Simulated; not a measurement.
**GaH6NO2 (built from SMILES [H][H].[NH2][Ga]([OH])[OH]): search for a transition state**

Wanted: the transition state of a four-centre ligand exchange (form Ga1–H6, N2–H5 and break Ga1–N2, H5–H6). The guess is relaxed with those distances held, a saddle search follows, and vibrations and two downhill relaxations check it.

Method: PBE0-D4, def2-SVP first, then def2-TZVP; program: unnamed code, Gaussian basis.

152 further runs of the same task are left out: 152 set aside as unsound or not needed.

**1. The starting structure**

The guess: 10 atoms, charge 0, spin multiplicity 1.

Atoms are counted from 1 here; the program's logs count them from 0.

Bond lengths: Ga1–N2 1.955 Å, Ga1–O3 1.723 Å, Ga1–O4 1.723 Å, Ga1–H5 1.953 Å, Ga1–H6 1.899 Å, N2–H7 1.016 Å, N2–H8 1.016 Å, O3–H9 0.954 Å, O4–H10 0.954 Å. Angles: N2–Ga1–O3 119.5°, N2–Ga1–O4 119.5°, N2–Ga1–H5 44.2°, N2–Ga1–H6 77.1°, O3–Ga1–O4 113.2°, O3–Ga1–H5 121.6°, O3–Ga1–H6 110.4°, O4–Ga1–H5 121.6°, O4–Ga1–H6 110.4°, H5–Ga1–H6 32.8°, Ga1–N2–H7 122.6°, Ga1–N2–H8 122.6°, H7–N2–H8 105.8°, Ga1–O3–H9 128.6°, Ga1–O4–H10 128.6°.

Coordinates:

```
atom     x (Å)     y (Å)     z (Å)
 Ga1  -0.41320  -0.42190  -0.11610
  N2   1.13390   0.77250  -0.06950
  O3  -0.24770  -2.04770   0.43030
  O4  -1.58850  -0.24140  -1.36320
  H5   0.15500   1.09040   0.98210
  H6  -0.80950   0.73000   1.34020
  H7   2.05360   0.46500   0.23290
  H8   1.29900   1.48230  -0.77730
  H9   0.30020  -2.38680   1.13330
 H10  -1.88280   0.55770  -1.79290
```

Distances that are to change: Ga1–H6 1.90 Å, N2–H5 1.47 Å, Ga1–N2 1.96 Å, H5–H6 1.09 Å.

**2. Relaxing the guess with the reacting distances held**

File hold/in.yaml:

```yaml
crystal:
  periodic: [false, false, false]
  atoms:
    - {symbol: Ga, position_ang: [-0.413200, -0.421900, -0.116100]}
    - {symbol: N, position_ang: [1.133900, 0.772500, -0.069500]}
    - {symbol: O, position_ang: [-0.247700, -2.047700, 0.430300]}
    - {symbol: O, position_ang: [-1.588500, -0.241400, -1.363200]}
    - {symbol: H, position_ang: [0.155000, 1.090400, 0.982100]}
    - {symbol: H, position_ang: [-0.809500, 0.730000, 1.340200]}
    - {symbol: H, position_ang: [2.053600, 0.465000, 0.232900]}
    - {symbol: H, position_ang: [1.299000, 1.482300, -0.777300]}
    - {symbol: H, position_ang: [0.300200, -2.386800, 1.133300]}
    - {symbol: H, position_ang: [-1.882800, 0.557700, -1.792900]}
basis:
  gaussian: {orbitals: def2-SVP}
hamiltonian: {xc: pbe0, dispersion: d4}
relax: {f_tol: 0.04, max_steps: 150, escape_saddle: false, constraints: [{distance: [0, 5]}, {distance: [1, 4]}, {distance: [0, 1]}, {distance: [4, 5]}]}
```

Command:

```console
> dft run in.yaml --threads 4 --pin off --events-out ev --progress --plain --max-ram 9574MiB
```

The runs that follow: Force constants to start from; Saddle search in the small basis; Saddle search in triple zeta; Checking the order of the point; Relaxing after a step of 0.30 Å one way along the mode; Relaxing after a step of 0.30 Å the other way along the mode.

Before running it: what results should come out? Wanted: imaginary mode; barrier from the start side; barrier from the end side; energy of the step; pairs that change; zero-point energy at the saddle.

The runs gave:

| quantity | value |
| --- | --- |
| imaginary mode | 1310i cm⁻¹ |
| barrier from the start side | 22.0 kcal/mol |
| barrier from the end side | 44.8 kcal/mol |
| energy of the step | -22.8 kcal/mol |
| pairs that change | Ga1–H6 formed, N2–H5 formed, Ga1–N2 loosened, H5–H6 broken |
| zero-point energy at the saddle | 1.782 eV |

In words: One imaginary mode, 1310i cm⁻¹, makes this a first-order saddle. Going downhill both ways gives the intended start and end. A bond meant to break is only loosened at the end: the products stay bound as an adduct. At PBE0-D4/def2-TZVP the electronic barrier is 22.0 kcal/mol, about 37 kT at 298 K, and the step runs 22.8 kcal/mol downhill. The barrier is thin enough for tunnelling; the leading (Wigner) term alone is a factor of 2.7 at 298 K. These are plain relaxations, not an intrinsic reaction coordinate.

Timing: 159 of the runs behind this (inputs of 2 to 10 atoms) took 0.1 s to 2 min of wall time each (median 1.9 s), on 4 threads of Arm Neoverse V1. Among them: PBE0-D4/def2-SVP (5 runs, 10 atoms), 1.1 to 59 s each; PBE0-D4/def2-TZVPP (7 runs, 2 to 10 atoms), 0.1 to 2.5 s each; PBE0-D4/def2-TZVP relaxation (4 runs, 2 to 8 atoms), 0.15 to 19 s each; PBE0-D4/def2-TZVP (2 runs, 10 atoms), 40 to 90 s each; PBE0-D4/def2-TZVP vibrational analysis (7 runs, 2 to 10 atoms), 0.2 s to 1.7 min each. Each time covers all that its run computed. The hosts were shared, so the times are rough. The program was a development build.
